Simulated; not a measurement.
# Sb3S: one candidate structure, part 3 of 3

Aim: relax Sb3S from this start, Na3As type (P6_3/mmc, No. 194), and see where it ends.

DFT PBE, scalar-relativistic, plane waves, PAW. Earlier steps stand in the parts before.

## (4) The relaxation


input.yaml reads:

```yaml
crystal:
  lattice:
    - [4.9172499439, 0.0, 0.0]
    - [-2.4586249719, 4.2584633682, 0.0]
    - [0.0, 0.0, 9.8381349058]
  atoms:
    - { symbol: Sb, position: [0.0, 0.0, 0.25] }
    - { symbol: Sb, position: [0.0, 0.0, 0.75] }
    - { symbol: Sb, position: [0.3333333333, 0.6666666667, 0.5506506449] }
    - { symbol: Sb, position: [0.6666666667, 0.3333333333, 0.0506506449] }
    - { symbol: Sb, position: [0.3333333333, 0.6666666667, 0.9493493551] }
    - { symbol: Sb, position: [0.6666666667, 0.3333333333, 0.4493493551] }
    - { symbol: S, position: [0.3333333333, 0.6666666667, 0.25] }
    - { symbol: S, position: [0.6666666667, 0.3333333333, 0.75] }
basis:
  ecutwfc: 420
kpoints:
  mp_grid: { grid: [12, 12, 4] }
hamiltonian:
  xc: pbe
scf:
  occupations: { method: gaussian, width: 0.1 }
output:
  forces: true
  stress: true
  eigenvalues: true
relax:
  adjacent_minimum: "off"
  f_tol: 0.01
  max_steps: 80
  cell: { stress_tol: 0.05 }
```

The run is started by

```sh
dft run input.yaml --threads 1 --pin off --max-ram 2560MiB --backend cpu --events-out ev --progress --plain --runs-dir out
```

The program printed:

```text
Warning: RAYON_NUM_THREADS=1 ignored (pool sized by the plan → 1); use --threads N
Engine: dft, aarch64-unknown-linux-gnu
Pseudopotentials: kind: paw
Pseudopotential: Sb, paw, valence charge 15, recommended cutoff 420 eV (normal), Sb.paw
Pseudopotential: S, paw, valence charge 6, recommended cutoff 420 eV (normal), S.paw
Functional definition: PBE
  parameter kappa = 0.804
  parameter beta = 0.06672455060314922
  exchange = pbe_x(kappa = kappa, mu = beta*pi^2/3)
  correlation = pbe_c(beta = beta)
Crystal: 8 atoms, lattice volume = 206.010 Å³
Basis set: ecut = 420 eV, 3987 PW (Γ), exchange–correlation on 72×72×144 points (8 copies of the dense FFT grid, shifted against one another)
Bands: 62, of which v1, the nominal top of the filled ones, is band 51 counted from 1 (50 counted from 0)
Symmetry: 24 space group operations
Space group: P63/mmc (ITA 194), of the structure as read, at distance tolerance 5.9e-5 Å
k-points: 57 of 576
Non-local potential: Sb, projectors of the file, l = 0: 2, l = 1: 2, l = 2: 2, l = 3: 2
Non-local potential: S, projectors of the file, l = 0: 2, l = 1: 2, l = 2: 2
PAW form: soft (Blöchl's): semilocal exchange-correlation on the pseudo side does not see the compensation charge
PAW one-centre angular grid: Sb, 590 points (default); XC on 64 Gauss nodes
PAW one-centre angular grid: S, 110 points (default); XC on 64 Gauss nodes
Initial density: superposition of atomic densities (neutral atoms: chi_scale 0, normalization atom), corrected by the library's trained network
Initial wavefunctions: pseudopotential atomic-orbital guess
Functional: x = pbe(κ = 0.804, μ = 0.2195149727645171), c = pbe(β = 0.06672455060314922)
SCF iter   1: F=—  HF=-40709.043833 eV  |F-HF|=—  |Δ(HF+E_count)|=         —  Δρ=2.06e-3  dr2=1.37e-2  ethr=1.77e-3  ⟨swp⟩=7.8  Hψ=14501  notcnv=0
preconditioner: auto → Kerker (q_TF=auto, 2.427 Å⁻¹)  [metal: Δε(μ)=0.016 eV  Ē_g=7.865 eV  σ=0.100 eV  W_gap=0.09  n_scr=48 (ndim 8)  ℏωp=16.8 eV  f_vac=0.000  D(μ)=5.09/eV (n_scr^D=36)]
SCF iter   2: F=—  HF=-40709.040332 eV  |F-HF|=—  |Δ(HF+E_count)|=   3.50e-3  Δρ=1.21e-3  dr2=5.01e-3  ethr=1.34e-5  ⟨swp⟩=2.0  Hψ=7007  notcnv=0
SCF iter   3: F=—  HF=-40709.040352 eV  |F-HF|=—  |Δ(HF+E_count)|=   1.95e-5  Δρ=4.64e-4  dr2=4.22e-4  ethr=4.91e-6  ⟨swp⟩=3.0  Hψ=6388  notcnv=0
SCF iter   4: F=—  HF=-40709.040225 eV  |F-HF|=—  |Δ(HF+E_count)|=   1.27e-4  Δρ=1.95e-4  dr2=6.63e-5  ethr=4.14e-7  ⟨swp⟩=3.0  Hψ=6492  notcnv=0
SCF iter   5: F=—  HF=-40709.040259 eV  |F-HF|=—  |Δ(HF+E_count)|=   3.38e-5  Δρ=4.18e-5  dr2=5.01e-6  ethr=6.50e-8  ⟨swp⟩=2.0  Hψ=6230  notcnv=0
SCF iter   6: F=—  HF=-40709.040260 eV  |F-HF|=—  |Δ(HF+E_count)|=   1.68e-6  Δρ=2.04e-5  dr2=8.38e-7  ethr=4.92e-9  ⟨swp⟩=3.0  Hψ=6496  notcnv=0
SCF iter   7: F=-40709.040260 eV  HF=-40709.040260 eV  |F-HF|=1.68e-8  |Δ(HF+E_count)|=   1.04e-7  Δρ=4.44e-6  dr2=7.59e-8  ethr=9.80e-11  ⟨swp⟩=7.6  Hψ=17150  notcnv=0
SCF 1 converged in 7 iterations: F = -40709.040260 eV  dr2 = 7.59e-8
relax step   1: F+E_penalty+E_count = -40709.04026024 eV  Δ(F+E_penalty+E_count) = +0.000e0 eV  max|allowed force component| = 4.311e-2 eV/Å  Δτ_max = 0.0000 Å  P = +0.196 GPa  Ω = 206.010 Å³  (7 SCF iters, dr2 threshold 1.00e-7 eV, accepted)
Crystal: 8 atoms, lattice volume = 206.311 Å³
Basis set: ecut = 420 eV, 4035 PW (Γ), exchange–correlation on 72×72×144 points (8 copies of the dense FFT grid, shifted against one another)
Initial density: handed on by an earlier stage of this run
Initial wavefunctions: those handed on with the density
iter 1 solved again at ethr=1.93e-6 eV; its pass at ethr=3.10e-3 eV (dr2=1.97e-3 eV) is discarded
SCF iter   1: F=—  HF=-40709.055352 eV  |F-HF|=—  |Δ(HF+E_count)|=         —  Δρ=8.08e-4  dr2=1.97e-3  ethr=1.93e-6  ⟨swp⟩=2.0  Hψ=18954  notcnv=0
preconditioner: auto → Kerker (q_TF=auto, 2.426 Å⁻¹)  [metal: Δε(μ)=0.018 eV  Ē_g=7.815 eV  σ=0.100 eV  W_gap=0.10  n_scr=36 (ndim 8)  ℏωp=16.8 eV  f_vac=0.000  D(μ)=5.59/eV (n_scr^D=36)]
SCF iter   2: F=—  HF=-40709.055174 eV  |F-HF|=—  |Δ(HF+E_count)|=   1.78e-4  Δρ=4.95e-4  dr2=7.08e-4  ethr=1.93e-6  ⟨swp⟩=1.0  Hψ=3534  notcnv=0
SCF iter   3: F=—  HF=-40709.055122 eV  |F-HF|=—  |Δ(HF+E_count)|=   5.18e-5  Δρ=9.73e-5  dr2=2.83e-5  ethr=6.94e-7  ⟨swp⟩=2.1  Hψ=3952  notcnv=0
SCF iter   4: F=—  HF=-40709.055126 eV  |F-HF|=—  |Δ(HF+E_count)|=   3.68e-6  Δρ=2.58e-5  dr2=2.02e-6  ethr=2.78e-8  ⟨swp⟩=2.0  Hψ=4676  notcnv=0
SCF iter   5: F=-40709.055127 eV  HF=-40709.055127 eV  |F-HF|=2.50e-9  |Δ(HF+E_count)|=   5.97e-7  Δρ=7.53e-6  dr2=2.42e-7  ethr=7.84e-10  ⟨swp⟩=5.9  Hψ=13416  notcnv=0
SCF 2 converged in 5 iterations: F = -40709.055127 eV  dr2 = 2.42e-7
relax step   2: F+E_penalty+E_count = -40709.05512675 eV  Δ(F+E_penalty+E_count) = -1.487e-2 eV  max|allowed force component| = 5.206e-2 eV/Å  Δτ_max = 0.0209 Å  P = -0.263 GPa  Ω = 206.311 Å³  energy of the carried Pulay correction = -5.921e-5 eV  (5 SCF iters, dr2 threshold 8.00e-7 eV, accepted)
Crystal: 8 atoms, lattice volume = 203.685 Å³
Basis set: ecut = 420 eV, 3949 PW (Γ), exchange–correlation on 72×72×144 points (8 copies of the dense FFT grid, shifted against one another)
iter 1 solved again at ethr=1.78e-6 eV; its pass at ethr=3.10e-3 eV (dr2=1.82e-3 eV) is discarded
SCF iter   1: F=—  HF=-40709.064526 eV  |F-HF|=—  |Δ(HF+E_count)|=         —  Δρ=9.90e-4  dr2=1.52e-3  ethr=1.78e-6  ⟨swp⟩=2.8  Hψ=20709  notcnv=0
preconditioner: auto → Kerker (q_TF=auto, 2.431 Å⁻¹)  [metal: Δε(μ)=0.020 eV  Ē_g=7.864 eV  σ=0.100 eV  W_gap=0.11  n_scr=36 (ndim 8)  ℏωp=16.9 eV  f_vac=0.000  D(μ)=5.65/eV (n_scr^D=36)]
SCF iter   2: F=—  HF=-40709.064468 eV  |F-HF|=—  |Δ(HF+E_count)|=   5.82e-5  Δρ=6.01e-4  dr2=6.62e-4  ethr=1.49e-6  ⟨swp⟩=1.0  Hψ=3534  notcnv=0
SCF iter   3: F=—  HF=-40709.064418 eV  |F-HF|=—  |Δ(HF+E_count)|=   4.97e-5  Δρ=9.52e-5  dr2=2.82e-5  ethr=6.49e-7  ⟨swp⟩=2.0  Hψ=4660  notcnv=0
SCF iter   4: F=—  HF=-40709.064420 eV  |F-HF|=—  |Δ(HF+E_count)|=   1.57e-6  Δρ=3.30e-5  dr2=4.94e-6  ethr=2.77e-8  ⟨swp⟩=2.6  Hψ=4510  notcnv=0
SCF iter   5: F=-40709.064420 eV  HF=-40709.064420 eV  |F-HF|=1.87e-8  |Δ(HF+E_count)|=   2.62e-7  Δρ=1.12e-5  dr2=4.93e-7  ethr=7.84e-10  ⟨swp⟩=4.1  Hψ=13235  notcnv=0
SCF 3 converged in 5 iterations: F = -40709.064420 eV  dr2 = 4.93e-7
relax step   3: F+E_penalty+E_count = -40709.06442019 eV  Δ(F+E_penalty+E_count) = -9.293e-3 eV  max|allowed force component| = 6.323e-3 eV/Å  Δτ_max = 0.0079 Å  P = +0.353 GPa  Ω = 203.685 Å³  energy of the carried Pulay correction = +4.599e-4 eV  (5 SCF iters, dr2 threshold 8.00e-7 eV, accepted)
Crystal: 8 atoms, lattice volume = 205.289 Å³
Basis set: ecut = 420 eV, 3973 PW (Γ), exchange–correlation on 72×72×144 points (8 copies of the dense FFT grid, shifted against one another)
iter 1 solved again at ethr=2.13e-7 eV; its pass at ethr=3.10e-3 eV (dr2=2.18e-4 eV) is discarded
SCF iter   1: F=—  HF=-40709.065897 eV  |F-HF|=—  |Δ(HF+E_count)|=         —  Δρ=1.90e-4  dr2=8.81e-5  ethr=2.13e-7  ⟨swp⟩=3.3  Hψ=18418  notcnv=0
preconditioner: auto → Kerker (q_TF=auto, 2.428 Å⁻¹)  [metal: Δε(μ)=0.019 eV  Ē_g=7.831 eV  σ=0.100 eV  W_gap=0.10  n_scr=36 (ndim 8)  ℏωp=16.8 eV  f_vac=0.000  D(μ)=5.57/eV (n_scr^D=36)]
SCF iter   2: F=—  HF=-40709.065878 eV  |F-HF|=—  |Δ(HF+E_count)|=   1.89e-5  Δρ=1.07e-4  dr2=2.70e-5  ethr=8.64e-8  ⟨swp⟩=1.0  Hψ=3534  notcnv=0
SCF iter   3: F=—  HF=-40709.065878 eV  |F-HF|=—  |Δ(HF+E_count)|=   8.08e-8  Δρ=2.66e-5  dr2=2.09e-6  ethr=2.65e-8  ⟨swp⟩=2.2  Hψ=4276  notcnv=0
SCF iter   4: F=-40709.065878 eV  HF=-40709.065878 eV  |F-HF|=2.23e-8  |Δ(HF+E_count)|=   2.04e-7  Δρ=5.80e-6  dr2=1.28e-7  ethr=3.24e-10  ⟨swp⟩=6.4  Hψ=13600  notcnv=0
SCF 4 converged in 4 iterations: F = -40709.065878 eV  dr2 = 1.28e-7
relax step   4: F+E_penalty+E_count = -40709.06587771 eV  Δ(F+E_penalty+E_count) = -1.458e-3 eV  max|allowed force component| = 4.554e-3 eV/Å  Δτ_max = 0.0078 Å  P = -0.038 GPa  Ω = 205.289 Å³  energy of the carried Pulay correction = +1.421e-4 eV  (4 SCF iters, dr2 threshold 3.31e-7 eV, accepted)
Basis set: ecut = 420 eV, 3973 PW (Γ), exchange–correlation on 72×72×128 points (8 copies of the dense FFT grid, shifted against one another)
Initial wavefunctions: pseudopotential atomic-orbital guess (no wavefunctions were taken with the density)
iter 1 solved again at ethr=4.99e-7 eV; its pass at ethr=3.10e-3 eV (dr2=5.09e-4 eV) is discarded
SCF iter   1: F=—  HF=-40709.065735 eV  |F-HF|=—  |Δ(HF+E_count)|=         —  Δρ=3.16e-5  dr2=3.61e-7  ethr=4.99e-7  ⟨swp⟩=3.0  Hψ=22545  notcnv=0
eigensolver tolerance schedule: the retry pair's looser diagonalisation over-reported the residual by 1409.54 of it (diagonalisation noise at 0.29 of the residual, at the tolerance the schedule requests for it); recorded, not acted on — ethr = c·dr2/N_el stays at c = 1.0e-1
preconditioner: auto → Kerker (q_TF=auto, 2.428 Å⁻¹)  [metal: Δε(μ)=0.018 eV  Ē_g=7.831 eV  σ=0.100 eV  W_gap=0.10  n_scr=36 (ndim 8)  ℏωp=16.8 eV  f_vac=0.000  D(μ)=5.58/eV (n_scr^D=36)]
SCF iter   2: F=—  HF=-40709.065724 eV  |F-HF|=—  |Δ(HF+E_count)|=   1.06e-5  Δρ=1.74e-5  dr2=1.44e-7  ethr=3.54e-10  ⟨swp⟩=2.8  Hψ=6720  notcnv=0
SCF iter   3: F=—  HF=-40709.065725 eV  |F-HF|=—  |Δ(HF+E_count)|=   3.23e-7  Δρ=2.13e-6  dr2=1.79e-8  ethr=1.42e-10  ⟨swp⟩=2.0  Hψ=4734  notcnv=0
SCF iter   4: F=—  HF=-40709.065725 eV  |F-HF|=—  |Δ(HF+E_count)|=  9.90e-10  Δρ=1.17e-6  dr2=5.22e-9  ethr=1.75e-11  ⟨swp⟩=2.6  Hψ=5799  notcnv=0
SCF iter   5: F=—  HF=-40709.065725 eV  |F-HF|=—  |Δ(HF+E_count)|=  6.33e-10  Δρ=2.86e-7  dr2=3.30e-10  ethr=5.12e-12  ⟨swp⟩=2.0  Hψ=4541  notcnv=0
SCF iter   6: F=-40709.065725 eV  HF=-40709.065725 eV  |F-HF|=0.00e0  |Δ(HF+E_count)|=  1.46e-11  Δρ=1.41e-7  dr2=3.87e-11  ethr=1.00e-12  ⟨swp⟩=5.5  Hψ=11635  notcnv=0
SCF 5 converged in 6 iterations: F = -40709.065725 eV  dr2 = 3.87e-11
relax step   5: F+E_penalty+E_count = -40709.06572457 eV  Δ(F+E_penalty+E_count) = +1.531e-4 eV  max|allowed force component| = 4.477e-3 eV/Å  Δτ_max = 0.0000 Å  P = -0.039 GPa  Ω = 205.289 Å³  stress off target by 4.78e-2 GPa  SCF on the basis re-selected at this cell (its energy is not comparable with the rows above)  (6 SCF iters)
basis re-selected at this cell: Δ(F+E_penalty+E_count) = +1.531e-4 eV, ΔP = -0.001 GPa vs the last step (what re-selecting the basis moved, of the pressure what is left beyond the Pulay correction that the steps carried, after the strain that the cell walked since its last selection, with what the two solves' SCF thresholds leave and, on support functions, any second-order correction that the steps lacked; it is no measure of the basis error at this ecutwfc). The dense FFT grid was sized anew with the basis: this SCF ran on 36×36×64 points, the steps before it on 36×36×72, so part of this shift can come from that change (see relax.cell in the input reference). This SCF's stress stands 4.78e-2 GPa from its target on what of the cell is left free (relax.cell.stress_tol is 5.00e-2 GPa) and its largest allowed force component is 4.48e-3 eV/Å (relax.f_tol is 1.00e-2 eV/Å): within both
SCF converged after 6 iterations
Free energy (F): -40709.065725 eV
Harris-Foulkes:  -40709.065725 eV  (|F-HF|=0.00e0)
Internal energy: -40709.037839 eV  (E = F + TS)
E sigma→0 (E₀):  -40709.051782 eV
Entropy (-TS):   -0.027885 eV (-3.486 meV/atom)
Fermi energy:    10.180995 eV
--- Per-component energies (eV) ---
  E_band       = -943.677914
  E_kinetic    = 1448.705387
  E_local      = -9361.217604  (includes V_loc(G=0)·N_el)
  E_nonlocal   = 2226.900913
  E_hartree    = 4229.462902
  E_xc         = -1023.182506
  E_vxc        = -750.030479  (∫ρ·V_xc dr)
  E_paw        = -28647.257145  (= ΣΔE_a)
  E_vpaw       = -2966.961998  (= ΣTr[D̂ρ^β])
  E_aug_tail   = -0.000006  (compensation charges beyond the density's cutoff)
  E_ewald      = -9582.449781
  E_smearing   = -0.027885  (= −TS)
  E_closure    = 0.000000  (closes the sum)
  Σ components = -40709.065725   (vs F -40709.065725, Δ=0.00e0)
--- Forces (eV/Å), atoms counted from 1 ---
  atom   1  Sb    -0.00000000     0.00000000     0.00000000
  atom   2  Sb     0.00000000    -0.00000000     0.00000000
  atom   3  Sb    -0.00000000     0.00000000    -0.00447724
  atom   4  Sb     0.00000000    -0.00000000    -0.00447724
  atom   5  Sb    -0.00000000     0.00000000     0.00447724
  atom   6  Sb     0.00000000    -0.00000000     0.00447724
  atom   7  S      0.00000000    -0.00000000     0.00000000
  atom   8  S     -0.00000000     0.00000000     0.00000000
  max |Σ_I F_I| component: 4.63e-17 eV/Å
--- Stress (GPa, compression-positive) ---
       -0.047758       0.000000       0.000000
       -0.000000      -0.047758       0.000000
        0.000000       0.000000      -0.021862
  P = ⅓ Tr σ = -0.0391 GPa (-0.391 kbar)
--- Band table (eV; the first three rows and the last of 57) ---
  k-point 0: bands = ["-19.1347", "-19.1347", "-19.1341", "-19.1341", "-19.0501", "-19.0501", "-19.0290", "-19.0290", "-19.0269", "-19.0269", "-19.0099", "-19.0012", "-19.0012", "-19.0010", "-19.0010", "-19.0007", "-19.0007", "-18.9956", "-18.9951", "-18.9813", "-18.9777", "-18.9771", "-18.9390", "-18.9390", "-18.9382", "-18.9382", "-18.9090", "-18.9090", "-18.9037", "-18.9037", "-3.8642", "-3.2691", "-1.0653", "0.2754", "1.5342", "2.4560", "3.7349", "4.3053", "5.0516", "5.9169", "5.9169", "6.2453", "6.2453", "7.6195", "7.6195", "7.8128", "7.8128", "8.0996", "8.6597", "8.6597", "8.9980", "9.5922", "9.9009", "10.8209", "10.8209", "11.3299", "11.6561", "11.6561", "12.5923", "13.9474", "13.9474", "14.6035"]
  k-point 1: bands = ["-19.1346", "-19.1346", "-19.1342", "-19.1342", "-19.0486", "-19.0486", "-19.0368", "-19.0368", "-19.0183", "-19.0183", "-19.0088", "-19.0031", "-19.0031", "-19.0011", "-19.0011", "-19.0010", "-19.0010", "-19.0007", "-18.9902", "-18.9825", "-18.9775", "-18.9772", "-18.9389", "-18.9389", "-18.9383", "-18.9383", "-18.9081", "-18.9081", "-18.9044", "-18.9044", "-3.7982", "-3.3877", "-0.8469", "0.0913", "1.6165", "2.2262", "3.8513", "4.2351", "5.4209", "5.9678", "5.9678", "6.2048", "6.2048", "7.3721", "7.5827", "7.5827", "7.6559", "7.6559", "9.0413", "9.0413", "9.2955", "9.6331", "10.4750", "10.4750", "10.9009", "11.0680", "11.8585", "11.9292", "11.9292", "13.4428", "13.4428", "13.9160"]
  k-point 2: bands = ["-19.1344", "-19.1344", "-19.1344", "-19.1344", "-19.0439", "-19.0439", "-19.0439", "-19.0439", "-19.0095", "-19.0095", "-19.0095", "-19.0095", "-19.0054", "-19.0054", "-19.0011", "-19.0011", "-19.0011", "-19.0011", "-18.9857", "-18.9857", "-18.9772", "-18.9772", "-18.9386", "-18.9386", "-18.9386", "-18.9386", "-18.9062", "-18.9062", "-18.9062", "-18.9062", "-3.6168", "-3.6168", "-0.3634", "-0.3634", "1.8611", "1.8611", "4.0585", "4.0585", "6.0908", "6.0908", "6.0908", "6.0908", "6.2937", "6.2937", "7.5494", "7.5494", "7.5494", "7.5494", "9.7619", "9.7619", "9.7619", "9.7619", "9.8063", "9.8063", "10.8937", "10.8937", "12.4617", "12.4617", "12.5959", "12.5959", "12.5959", "12.5959"]
  k-point 56: bands = ["-19.1336", "-19.1336", "-19.1311", "-19.1311", "-19.0416", "-19.0416", "-19.0376", "-19.0376", "-19.0297", "-19.0297", "-19.0165", "-19.0165", "-19.0123", "-19.0123", "-18.9885", "-18.9885", "-18.9809", "-18.9809", "-18.9689", "-18.9689", "-18.9650", "-18.9650", "-18.9643", "-18.9643", "-18.9399", "-18.9399", "-18.9388", "-18.9388", "-18.8850", "-18.8850", "-2.9186", "-2.9186", "0.2599", "0.2599", "0.6171", "0.6171", "1.3871", "1.3871", "4.6701", "4.6701", "6.0968", "6.0968", "7.3503", "7.3503", "8.4082", "8.4082", "8.4915", "8.4915", "10.0978", "10.0978", "10.4861", "10.4861", "10.6330", "10.6330", "12.3634", "12.3634", "13.0126", "13.0126", "13.8622", "13.8622", "14.3729", "14.3729"]
--- Relaxed structure (4 steps of the walk, 4 accepted, 1 SCFs on fresh bases) ---
  F+E_penalty+E_count = -40709.06572457 eV   max|allowed force component| = 4.477e-3 eV/Å   (the final SCF, on the basis selected at the relaxed cell)
  cell:  # Å, volume = 205.2886 Å³
    - [4.9900291399514, -2.929493185539457e-11, 0.0]
    - [-2.4950145699503303, 4.321492000837174, 0.0]
    - [0.0, 0.0, 9.519804315855302]
  atoms:
    - { symbol: Sb, position: [6.744434688811012e-34, -1.5037623929995077e-33, 0.25] }
    - { symbol: Sb, position: [-9.836854545902432e-34, 1.0288900583645441e-33, 0.75] }
    - { symbol: Sb, position: [0.33333333333333337, 0.6666666666666666, 0.5511743093808643] }
    - { symbol: Sb, position: [0.6666666666666667, 0.3333333333333333, 0.05117430938086429] }
    - { symbol: Sb, position: [0.33333333333333337, 0.6666666666666666, 0.9488256906191356] }
    - { symbol: Sb, position: [0.6666666666666667, 0.3333333333333333, 0.4488256906191357] }
    - { symbol: S, position: [0.33333333333333337, 0.6666666666666666, 0.25] }
    - { symbol: S, position: [0.6666666666666667, 0.3333333333333333, 0.75] }
```

Run time: 3 min. Hardware: 1 thread of Arm Neoverse V2, shared host; peak memory 0.77 GiB.

The steps of the relaxation:

```csv
step,energy from step 1 (eV/cell),largest force component (eV/Å),pressure (GPa),volume (Å³)
1,0.0000,0.0431,0.20,206.01
2,-0.0149,0.0521,-0.26,206.31
3,-0.0242,0.0063,0.35,203.68
4,-0.0256,0.0046,-0.04,205.29
5,-0.0255,0.0045,-0.04,205.29
```

Step 1 is the start. Step 5 repeats the geometry before it on a plane-wave basis chosen anew for that cell, so its energy need not be comparable with the rows above.

|  | before | after | change |
| --- | --- | --- | --- |
| a (Å) | 4.917 | 4.990 | +1.5 % |
| b (Å) | 4.917 | 4.990 | +1.5 % |
| c (Å) | 9.838 | 9.520 | -3.2 % |
| volume (Å³/atom) | 25.75 | 25.66 | -0.4 % |
| shortest distance (Å) | 2.839 | 2.867 | +1.0 % |
| space group (0.01 Å) | P6_3/mmc | P6_3/mmc | same |

The run keeps the 24 symmetry operations of the start, so it could not have lowered the symmetry.

## (5) Results

The summary covers parts 1 to 3. Changes of volume or cell count from the first structure of part 1.

Formation energies count from the elements, computed with the same settings in runs not shown here.

```
                          quantity                                                                       value
                              cell  a = 4.990 Å, b = 4.990 Å, c = 9.520 Å, α = 90.00°, β = 90.00°, γ = 120.00°
                       space group                                                          P6_3/mmc (No. 194)
                            volume                                                               25.66 Å³/atom
                   gap on the mesh                                                                none (metal)
formation energy from the elements                                                              +0.249 eV/atom
```

The space group stayed P6_3/mmc, and from the first guess the volume went from 30.27 to 25.66 Å³/atom. The formation energy of +0.25 eV/atom is positive, so the elements lie lower than this structure; another structure of the compound can lie lower. The runs treat Sb without spin-orbit coupling.
